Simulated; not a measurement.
# CaMg: the cost of one run

Method: DFT PBE, scalar-relativistic, plane waves, PAW.

1 further run of the same task is left out (it didn't finish).

## 1. Starting point

It takes space group P-3m1 (No. 164, trigonal). The conventional cell has a = 3.637 Å, b = 3.637 Å, c = 11.336 Å, α = 90.00°, β = 90.00°, γ = 120.00°. Around Ca (site symmetry 3m) lie 3 Mg at 3.48 Å and 9 Ca at 3.64 to 3.86 Å. Around Mg (site symmetry 3m) lie 9 Mg at 3.30 to 3.64 Å and 3 Ca at 3.48 Å.

Structure file:

```
Ca Mg
1.0
     3.63669    0.00000    0.00000
    -1.81835    3.14947    0.00000
     0.00000    0.00000   11.33560
Ca Mg
2 2
Direct
  0.66667 0.33333 0.64302
  0.33333 0.66667 0.35698
  0.33333 0.66667 0.88746
  0.66667 0.33333 0.11254
```

The structure comes from the Materials Project (structure only).

## 2. A distortion of lower symmetry

The change: strain xx, yy, zz, yz, xz, xy = +2.4, +2.4, -6.6, +0.0, +0.0, +0.0 %; atoms moved by 0.03 Å root mean square, at most 0.04 Å.

File input.yaml:

```yaml
crystal:
  lattice:
    - [3.7251016853, 0.0, 0.0]
    - [-1.8625508427, 3.2260326912, 0.0]
    - [0.0, 0.0, 10.5909635017]
  atoms:
    - { symbol: Ca, position: [0.66666667, 0.33333333, 0.6444437783] }
    - { symbol: Ca, position: [0.33333333, 0.66666667, 0.3544793182] }
    - { symbol: Mg, position: [0.33333333, 0.66666667, 0.8849016121] }
    - { symbol: Mg, position: [0.66666667, 0.33333333, 0.1161752913] }
basis:
  ecutwfc: 420
kpoints:
  mp_grid: { grid: [15, 15, 4] }
hamiltonian:
  xc: pbe
scf:
  occupations: { method: gaussian, width: 0.1 }
output:
  forces: true
  stress: true
  eigenvalues: true
  populations: true
```

Launch:

```sh
> dft run input.yaml --threads 1 --pin off --max-ram 1331MiB --backend cpu --events-out ev --progress --plain --runs-dir out
```

What time and memory should one allow on 1 thread of an x86-64 CPU, shared host?

About 54 s, with a peak of 0.5 GiB.
